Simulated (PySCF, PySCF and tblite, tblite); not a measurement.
**C6H10O2: conformers and averaged spectra**

Which conformers does C6H10O2 (`O=C[C@H]1CCCCO1`) populate, and what do their averaged NMR parameters look like?

Programs: PySCF 2.14.0 with density-fitted response routines of our own, and tblite 0.8.0. All values are computed, except where a source is named. Atoms count from 0 throughout.

## Step 1: The starting structure

18 atoms, charge 0, multiplicity 1; geometry from: MMFF94s geometry.

Bonds of the start (Å): C1–C2 1.53, C1–H8 1.09, C2–C3 1.51, C2–H9 1.10, C2–O7 1.43, C3–C4 1.53, C3–H10 1.10, C3–H11 1.11, C4–C5 1.53, C4–H12 1.10, C4–H13 1.10, C5–C6 1.52, C5–H14 1.09, C5–H15 1.10, C6–H16 1.10, C6–H17 1.09, C6–O7 1.42, O0–C1 1.22.

## Step 2: GFN2-xTB relaxation, conformer 1

The job: settings as JSON, then the geometry in Å.

```
{"job": {"xc": "GFN2-xTB", "basis": "xTB", "kind": "relax"}, "charge": 0, "multiplicity": 1}
O     -3.412900     0.690900     0.508200
C     -2.480800     0.572100    -0.275500
C     -1.022100     0.482400     0.186300
C     -0.606600    -0.969400     0.266800
C      0.880500    -1.085100     0.603300
C      1.695700    -0.225100    -0.364500
C      1.146500     1.195800    -0.429700
O     -0.230600     1.180700    -0.779900
H     -2.642900     0.430200    -1.346500
H     -0.949400     0.990900     1.156600
H     -0.796500    -1.480600    -0.684700
H     -1.199700    -1.507900     1.035000
H      1.051500    -0.746900     1.635600
H      1.210500    -2.128800     0.534700
H      1.649100    -0.665000    -1.359500
H      2.749200    -0.208000    -0.043600
H      1.270300     1.717400     0.533800
H      1.679500     1.762500    -1.188100
```

The run is started by

```console
$ OMP_NUM_THREADS=1 python ens_run.py task.json out
```

The driver reads the study from task.json and runs its stages one after another.

Output:

```text
step      E/eV     max force
  0    -709.08687    2.066
  1    -709.11673    2.830
  2    -709.15800    0.346
  3    -709.16209    0.230
  4    -709.16867    0.229
  5    -709.17279    0.227
  6    -709.17625    0.154
  7    -709.17854    0.118
  8    -709.18020    0.100
  9    -709.18127    0.089
 10    -709.18223    0.086
 11    -709.18333    0.105
 12    -709.18452    0.107
 13    -709.18547    0.072
 14    -709.18613    0.061
 15    -709.18674    0.068
 16    -709.18754    0.105
 17    -709.18852    0.109
 18    -709.18956    0.096
 19    -709.19064    0.095
 20    -709.19193    0.101
 21    -709.19356    0.125
 22    -709.19536    0.103
 23    -709.19691    0.106
 24    -709.19811    0.081
 25    -709.19916    0.108
 26    -709.20024    0.157
 27    -709.20127    0.078
 28    -709.20166    0.221
 29    -709.20253    0.051
 30    -709.20293    0.071
 31    -709.20346    0.073
 32    -709.20375    0.042
 33    -709.20406    0.044
 34    -709.20435    0.063
 35    -709.20471    0.074
 36    -709.20509    0.058
 37    -709.20547    0.043
 38    -709.20584    0.054
 39    -709.20628    0.063
 40    -709.20689    0.069
 41    -709.20767    0.067
 42    -709.20847    0.071
 43    -709.20903    0.048
 44    -709.20836    0.345
 45    -709.20945    0.035
 46    -709.20945    0.035
 47    -709.20951    0.035
 48    -709.20966    0.024
 49    -709.20972    0.017
 50    -709.20976    0.019
 51    -709.20980    0.018
 52    -709.20984    0.016
 53    -709.20988    0.015
 54    -709.20991    0.014
 55    -709.20994    0.016
 56    -709.20997    0.014
 57    -709.21000    0.011
 58    -709.21002    0.010
 59    -709.21005    0.012
 60    -709.21007    0.013
 61    -709.21008    0.010
 62    -709.21010    0.011
 63    -709.21013    0.012
 64    -709.21016    0.014
 65    -709.21019    0.013
 66    -709.21022    0.015
 67    -709.21025    0.015
 68    -709.21029    0.016
 69    -709.21033    0.015
 70    -709.21037    0.015
 71    -709.21040    0.015
 72    -709.21043    0.013
 73    -709.21045    0.012
 74    -709.21047    0.010
 75    -709.21049    0.011
 76    -709.21051    0.011
 77    -709.21053    0.009
 78    -709.21055    0.011
 79    -709.21057    0.011
 80    -709.21060    0.010
 81    -709.21063    0.012
 82    -709.21066    0.011
 83    -709.21069    0.015
 84    -709.21072    0.015
 85    -709.21074    0.012
 86    -709.21075    0.008
 87    -709.21076    0.008
 88    -709.21077    0.007
 89    -709.21077    0.005
 90    -709.21078    0.005
 91    -709.21078    0.005
 92    -709.21079    0.004
 93    -709.21079    0.005
 94    -709.21080    0.006
 95    -709.21080    0.006
 96    -709.21081    0.006
 97    -709.21082    0.007
 98    -709.21082    0.008
 99    -709.21083    0.008
100    -709.21085    0.009
101    -709.21086    0.009
102    -709.21087    0.007
103    -709.21088    0.009
104    -709.21089    0.008
105    -709.21090    0.006
106    -709.21091    0.007
107    -709.21091    0.005
108    -709.21092    0.006
109    -709.21092    0.005
110    -709.21093    0.007
111    -709.21093    0.005
112    -709.21093    0.004
113    -709.21093    0.002
```

Relaxing gained 0.124 eV and moved the atoms by 0.20 Å on average (rms).

**GFN2-xTB relaxation, conformer 2**

The job: settings as JSON, then the geometry in Å.

```
{"job": {"xc": "GFN2-xTB", "basis": "xTB", "kind": "relax"}, "charge": 0, "multiplicity": 1}
O      1.924600     0.128200     1.876200
C      1.887500     0.685200     0.770000
C      1.240400     0.106300    -0.468900
C      0.516300    -1.215700    -0.252300
C     -0.828500    -1.047300     0.463000
C     -1.654300     0.034500    -0.235500
C     -0.833700     1.314000    -0.382000
O      0.383200     1.072900    -1.091500
H      2.405500     1.645700     0.630200
H      2.054500    -0.066600    -1.166000
H      1.143200    -1.920000     0.321800
H      0.323600    -1.687800    -1.219900
H     -1.382400    -1.991900     0.465500
H     -0.663000    -0.771200     1.502000
H     -2.570900     0.239900     0.332300
H     -1.942200    -0.322400    -1.215700
H     -1.406600     2.056500    -0.939500
H     -0.605900     1.746000     0.598600
```

Output:

```text
step      E/eV     max force
  0    -709.02706    3.115
  1    -709.03548    4.089
  2    -709.12172    0.434
  3    -709.12845    0.293
  4    -709.14326    0.434
  5    -709.14867    0.337
  6    -709.15337    0.145
  7    -709.15541    0.132
  8    -709.15756    0.172
  9    -709.15938    0.142
 10    -709.16153    0.151
 11    -709.16409    0.167
 12    -709.16765    0.258
 13    -709.17191    0.258
 14    -709.17604    0.146
 15    -709.17943    0.116
 16    -709.18199    0.183
 17    -709.18458    0.222
 18    -709.18775    0.200
 19    -709.19049    0.115
 20    -709.19243    0.082
 21    -709.19395    0.099
 22    -709.19530    0.100
 23    -709.19641    0.076
 24    -709.19730    0.061
 25    -709.19808    0.147
 26    -709.19894    0.105
 27    -709.19996    0.071
 28    -709.20106    0.067
 29    -709.20204    0.071
 30    -709.20331    0.080
 31    -709.20457    0.085
 32    -709.20582    0.072
 33    -709.20686    0.163
 34    -709.20761    0.134
 35    -709.20839    0.101
 36    -709.20895    0.054
 37    -709.20939    0.044
 38    -709.20975    0.050
 39    -709.21020    0.042
 40    -709.21053    0.050
 41    -709.21077    0.064
 42    -709.21096    0.062
 43    -709.21114    0.042
 44    -709.21130    0.030
 45    -709.21130    0.030
 46    -709.21136    0.024
 47    -709.21144    0.024
 48    -709.21147    0.019
 49    -709.21157    0.047
 50    -709.21164    0.045
 51    -709.21170    0.023
 52    -709.21176    0.022
 53    -709.21182    0.033
 54    -709.21187    0.028
 55    -709.21193    0.020
 56    -709.21200    0.023
 57    -709.21207    0.030
 58    -709.21211    0.021
 59    -709.21214    0.010
 60    -709.21216    0.013
 61    -709.21218    0.017
 62    -709.21219    0.011
 63    -709.21221    0.009
 64    -709.21222    0.010
 65    -709.21223    0.013
 66    -709.21224    0.011
 67    -709.21225    0.008
 68    -709.21226    0.009
 69    -709.21228    0.018
 70    -709.21230    0.020
 71    -709.21232    0.012
 72    -709.21233    0.008
 73    -709.21234    0.009
 74    -709.21235    0.011
 75    -709.21236    0.008
 76    -709.21236    0.005
 77    -709.21237    0.006
 78    -709.21237    0.006
 79    -709.21237    0.004
 80    -709.21237    0.003
```

The energy fell by 0.185 eV, and the atoms moved 0.18 Å (root mean square).

## Step 3: GFN2-xTB relaxation, conformer 3

The job: settings as JSON, then the geometry in Å.

```
{"job": {"xc": "GFN2-xTB", "basis": "xTB", "kind": "relax"}, "charge": 0, "multiplicity": 1}
O      2.584200    -1.004300    -0.308600
C      2.153300     0.121200    -0.032000
C      0.936300     0.410300     0.846600
C     -0.044700     1.335800     0.081900
C     -0.867700     0.549000    -0.925700
C     -1.506600    -0.674100    -0.289000
C     -0.452200    -1.494000     0.443100
O      0.253200    -0.695900     1.406300
H      2.701800     1.009500    -0.376000
H      1.321900     0.978100     1.698900
H      0.482200     2.149100    -0.405700
H     -0.740700     1.772100     0.816500
H     -1.648000     1.197600    -1.348400
H     -0.217700     0.234000    -1.764900
H     -2.010900    -1.275900    -1.038900
H     -2.263100    -0.335800     0.443000
H     -0.939500    -2.308300     0.995600
H      0.249600    -1.962200    -0.254200
```

Output:

```text
step      E/eV     max force
  0    -708.99584    3.020
  1    -709.01015    3.862
  2    -709.08779    0.388
  3    -709.09493    0.284
  4    -709.11038    0.375
  5    -709.11452    0.268
  6    -709.11855    0.136
  7    -709.12020    0.122
  8    -709.12125    0.087
  9    -709.12191    0.075
 10    -709.12287    0.114
 11    -709.12404    0.152
 12    -709.12524    0.112
 13    -709.12622    0.090
 14    -709.12714    0.092
 15    -709.12818    0.150
 16    -709.12928    0.142
 17    -709.13017    0.069
 18    -709.13077    0.047
 19    -709.13117    0.062
 20    -709.13147    0.057
 21    -709.13169    0.040
 22    -709.13169    0.040
 23    -709.13179    0.032
 24    -709.13198    0.035
 25    -709.13205    0.022
 26    -709.13217    0.049
 27    -709.13228    0.052
 28    -709.13238    0.029
 29    -709.13246    0.022
 30    -709.13253    0.026
 31    -709.13262    0.031
 32    -709.13272    0.026
 33    -709.13283    0.027
 34    -709.13293    0.027
 35    -709.13302    0.025
 36    -709.13311    0.026
 37    -709.13321    0.024
 38    -709.13330    0.021
 39    -709.13337    0.019
 40    -709.13342    0.017
 41    -709.13346    0.012
 42    -709.13349    0.013
 43    -709.13351    0.014
 44    -709.13354    0.014
 45    -709.13356    0.012
 46    -709.13358    0.010
 47    -709.13360    0.014
 48    -709.13362    0.017
 49    -709.13365    0.016
 50    -709.13368    0.016
 51    -709.13371    0.012
 52    -709.13373    0.010
 53    -709.13374    0.009
 54    -709.13375    0.008
 55    -709.13376    0.007
 56    -709.13376    0.006
 57    -709.13377    0.005
 58    -709.13377    0.007
 59    -709.13378    0.007
 60    -709.13378    0.005
 61    -709.13378    0.005
 62    -709.13379    0.005
 63    -709.13379    0.005
 64    -709.13379    0.003
```

Gain 0.138 eV; displacement 0.07 Å root mean square.

GFN2-xTB relaxation, conformer 4:

The job: settings as JSON, then the geometry in Å.

```
{"job": {"xc": "GFN2-xTB", "basis": "xTB", "kind": "relax"}, "charge": 0, "multiplicity": 1}
O      3.238000    -0.994800    -0.590900
C      2.570500    -0.104700    -0.052700
C      1.089900    -0.169700     0.270000
C      0.404600     1.082100    -0.329400
C     -1.099800     1.044100    -0.060500
C     -1.697300    -0.288800    -0.508500
C     -0.907400    -1.444400     0.089600
O      0.479600    -1.342700    -0.239800
H      3.085700     0.805400     0.306400
H      0.990500    -0.167500     1.365100
H      0.574500     1.103900    -1.406500
H      0.835600     1.986900     0.099300
H     -1.295200     1.197300     1.011800
H     -1.582300     1.868300    -0.603900
H     -1.647300    -0.341000    -1.598000
H     -2.749200    -0.348800    -0.204200
H     -1.015600    -1.478000     1.187100
H     -1.283400    -2.401200    -0.305500
```

Output:

```text
step      E/eV     max force
  0    -708.93973    3.119
  1    -708.94047    4.177
  2    -709.02873    0.482
  3    -709.03652    0.308
  4    -709.05431    0.411
  5    -709.05901    0.330
  6    -709.06412    0.191
  7    -709.06623    0.142
  8    -709.06754    0.100
  9    -709.06815    0.065
 10    -709.06878    0.116
 11    -709.06948    0.134
 12    -709.07023    0.092
 13    -709.07080    0.052
 14    -709.07120    0.060
 15    -709.07155    0.088
 16    -709.07192    0.079
 17    -709.07229    0.056
 18    -709.07260    0.039
 19    -709.07260    0.039
 20    -709.07274    0.035
 21    -709.07302    0.082
 22    -709.07313    0.048
 23    -709.07323    0.052
 24    -709.07355    0.037
 25    -709.07365    0.030
 26    -709.07382    0.029
 27    -709.07393    0.037
 28    -709.07403    0.026
 29    -709.07411    0.024
 30    -709.07420    0.027
 31    -709.07430    0.027
 32    -709.07440    0.025
 33    -709.07449    0.021
 34    -709.07457    0.024
 35    -709.07464    0.022
 36    -709.07469    0.020
 37    -709.07474    0.019
 38    -709.07478    0.015
 39    -709.07480    0.012
 40    -709.07482    0.010
 41    -709.07483    0.009
 42    -709.07485    0.010
 43    -709.07486    0.009
 44    -709.07486    0.008
 45    -709.07487    0.010
 46    -709.07488    0.012
 47    -709.07489    0.011
 48    -709.07491    0.008
 49    -709.07492    0.008
 50    -709.07493    0.009
 51    -709.07495    0.012
 52    -709.07497    0.012
 53    -709.07499    0.012
 54    -709.07502    0.014
 55    -709.07505    0.014
 56    -709.07508    0.012
 57    -709.07510    0.011
 58    -709.07512    0.010
 59    -709.07513    0.011
 60    -709.07514    0.009
 61    -709.07515    0.007
 62    -709.07516    0.006
 63    -709.07516    0.007
 64    -709.07517    0.007
 65    -709.07517    0.008
 66    -709.07518    0.009
 67    -709.07519    0.007
 68    -709.07520    0.008
 69    -709.07520    0.007
 70    -709.07521    0.006
 71    -709.07521    0.005
 72    -709.07521    0.003
```

Relaxing gained 0.135 eV and moved the atoms by 0.06 Å on average (rms).

## Step 4: DFT optimisation, start 1: PBE0-D3(BJ)/def2-SVP

The job: settings as JSON, then the geometry in Å.

```
{"job": {"kind": "geom", "xc": "PBE0", "basis": "def2-SVP", "d3": "d3bj", "grid": 1, "maxiter": 40}, "charge": 0, "multiplicity": 1}
O     -3.391706     0.172272     0.382634
C     -2.465374     0.570898    -0.263868
C     -1.020668     0.488791     0.159711
C     -0.399319    -0.821166    -0.360008
C      1.079350    -0.861367     0.016843
C      1.760677     0.404860    -0.498864
C      1.016084     1.631547     0.028030
O     -0.346229     1.620445    -0.341240
H     -2.591531     1.028296    -1.261609
H     -0.974938     0.480624     1.264055
H     -0.503655    -0.848098    -1.446747
H     -0.942793    -1.664826     0.064865
H      1.178552    -0.913539     1.104030
H      1.550426    -1.748404    -0.409419
H      1.733794     0.415516    -1.589967
H      2.801534     0.444874    -0.176603
H      1.102435     1.673598     1.125661
H      1.424804     2.552055    -0.393230
```

Output:

```text
step      E/eV     max force
  0    -10459.50174   0.8107
  1    -10459.54868   0.7300
  2    -10459.54216   0.7331
  3    -10459.55402   0.7143
  4    -10459.54992   0.6805
  5    -10459.55873   0.1732
  6    -10459.56151   0.0899
  7    -10459.56525   0.2898
  8    -10459.56804   0.4170
  9    -10459.57116   0.4909
 10    -10459.57422   0.1388
 11    -10459.57602   0.5126
 12    -10459.57610   0.6171
 13    -10459.58232   0.0722
 14    -10459.58312   0.1996
 15    -10459.58451   0.1182
 16    -10459.57954   0.9226
 17    -10459.58585   0.0463
 18    -10459.58743   0.2441
 19    -10459.58643   0.5225
 20    -10459.58823   0.1259
 21    -10459.58830   0.2114
 22    -10459.58860   0.0759
 23    -10459.58874   0.0266
 24    -10459.58876   0.0136
```

It took 5.2 min on 1 thread of Arm Neoverse V1, shared host; peak memory 0.66 GiB.

The energy fell by 0.087 eV, and the atoms moved 0.30 Å (root mean square).

## Step 5: DFT optimisation, start 2: PBE0-D3(BJ)/def2-SVP

The job: settings as JSON, then the geometry in Å.

```
{"job": {"kind": "geom", "xc": "PBE0", "basis": "def2-SVP", "d3": "d3bj", "grid": 1, "maxiter": 40}, "charge": 0, "multiplicity": 1}
O      2.284204    -0.059766     1.691619
C      1.837182     0.615249     0.808745
C      1.214868     0.088692    -0.470994
C      0.488648    -1.245164    -0.251980
C     -0.820951    -1.006194     0.496132
C     -1.637711     0.042238    -0.254812
C     -0.799275     1.309185    -0.407897
O      0.411132     1.063978    -1.099057
H      1.880136     1.721974     0.840213
H      2.058603    -0.061542    -1.161458
H      1.144148    -1.905312     0.316250
H      0.279864    -1.699631    -1.222011
H     -1.379927    -1.939425     0.579401
H     -0.604002    -0.649412     1.506027
H     -2.557382     0.278051     0.281299
H     -1.898269    -0.336286    -1.245140
H     -1.320731     2.059786    -1.005188
H     -0.589297     1.729899     0.587195
```

Output:

```text
step      E/eV     max force
  0    -10459.52146   0.8060
  1    -10459.56164   0.3169
  2    -10459.55899   0.3880
  3    -10459.56306   0.1201
  4    -10459.56361   0.0278
  5    -10459.56373   0.0625
  6    -10459.56378   0.0385
  7    -10459.56383   0.0075
```

Run time: 100 s. Hardware: 1 thread of Arm Neoverse V1, shared host; peak memory 0.67 GiB.

The energy fell by 0.042 eV, and the atoms moved 0.06 Å (root mean square).

## Step 6: DFT optimisation, start 3: PBE0-D3(BJ)/def2-SVP

The job: settings as JSON, then the geometry in Å.

```
{"job": {"kind": "geom", "xc": "PBE0", "basis": "def2-SVP", "d3": "d3bj", "grid": 1, "maxiter": 40}, "charge": 0, "multiplicity": 1}
O      2.498349    -1.000977    -0.336344
C      2.089214     0.087292    -0.054352
C      0.915961     0.414977     0.848503
C     -0.336275     0.705464    -0.000335
C     -0.863511    -0.601605    -0.588753
C     -1.116434    -1.586355     0.550593
C      0.172564    -1.773764     1.349715
O      0.668239    -0.543131     1.848019
H      2.572552     1.006499    -0.449827
H      1.203584     1.325303     1.394317
H     -0.091466     1.421748    -0.785678
H     -1.097985     1.145777     0.645720
H     -1.783150    -0.418360    -1.147387
H     -0.124082    -1.019537    -1.276946
H     -1.446350    -2.550903     0.164432
H     -1.894173    -1.189777     1.206637
H     -0.001267    -2.384053     2.238130
H      0.929785    -2.265258     0.727378
```

Output:

```text
step      E/eV     max force
  0    -10459.42233   0.8004
  1    -10459.48273   0.4783
  2    -10459.46634   1.9829
  3    -10459.48263   0.4355
  4    -10459.49416   0.1360
  5    -10459.49704   0.3737
  6    -10459.49927   0.4057
  7    -10459.50204   0.2921
  8    -10459.50299   0.2568
  9    -10459.50454   0.0807
 10    -10459.50482   0.0842
 11    -10459.50495   0.1228
 12    -10459.50495   0.0562
 13    -10459.50500   0.0055
```

Wall time 2.9 min (1 thread of Arm Neoverse V1, shared host); peak memory 0.67 GiB.

The energy fell by 0.083 eV, and the atoms moved 0.15 Å (root mean square).

## Step 7: DFT optimisation, start 4: PBE0-D3(BJ)/def2-SVP

The job: settings as JSON, then the geometry in Å.

```
{"job": {"kind": "geom", "xc": "PBE0", "basis": "def2-SVP", "d3": "d3bj", "grid": 1, "maxiter": 40}, "charge": 0, "multiplicity": 1}
O      3.148500    -0.954669    -0.682687
C      2.544092    -0.145299    -0.047483
C      1.067488    -0.163618     0.270581
C      0.299657     0.586788    -0.835146
C     -1.195606     0.545456    -0.526266
C     -1.626155    -0.907064    -0.334243
C     -0.748100    -1.555667     0.735894
O      0.619966    -1.487661     0.406082
H      3.040431     0.753987     0.376569
H      0.927470     0.382897     1.224489
H      0.491381     0.086863    -1.786543
H      0.656482     1.615417    -0.899812
H     -1.395826     1.110710     0.387843
H     -1.758015     1.006629    -1.339773
H     -1.502024    -1.451210    -1.271910
H     -2.672533    -0.965376    -0.033748
H     -0.923251    -1.061747     1.705950
H     -0.970226    -2.619449     0.836302
```

Output:

```text
step      E/eV     max force
  0    -10459.37787   0.8122
  1    -10459.43796   0.5212
  2    -10459.42858   1.7585
  3    -10459.44328   0.2918
  4    -10459.45231   0.2471
  5    -10459.45591   0.7106
  6    -10459.45964   0.4391
  7    -10459.46526   0.3242
  8    -10459.46998   0.5019
  9    -10459.46846   0.7454
 10    -10459.47267   0.2609
 11    -10459.47351   0.0640
 12    -10459.47370   0.0145
```

Run time: 2.7 min. Hardware: 1 thread of Arm Neoverse V1, shared host; peak memory 0.66 GiB.

Gain 0.096 eV; displacement 0.17 Å root mean square.

(Continued in part 2 of 4.)
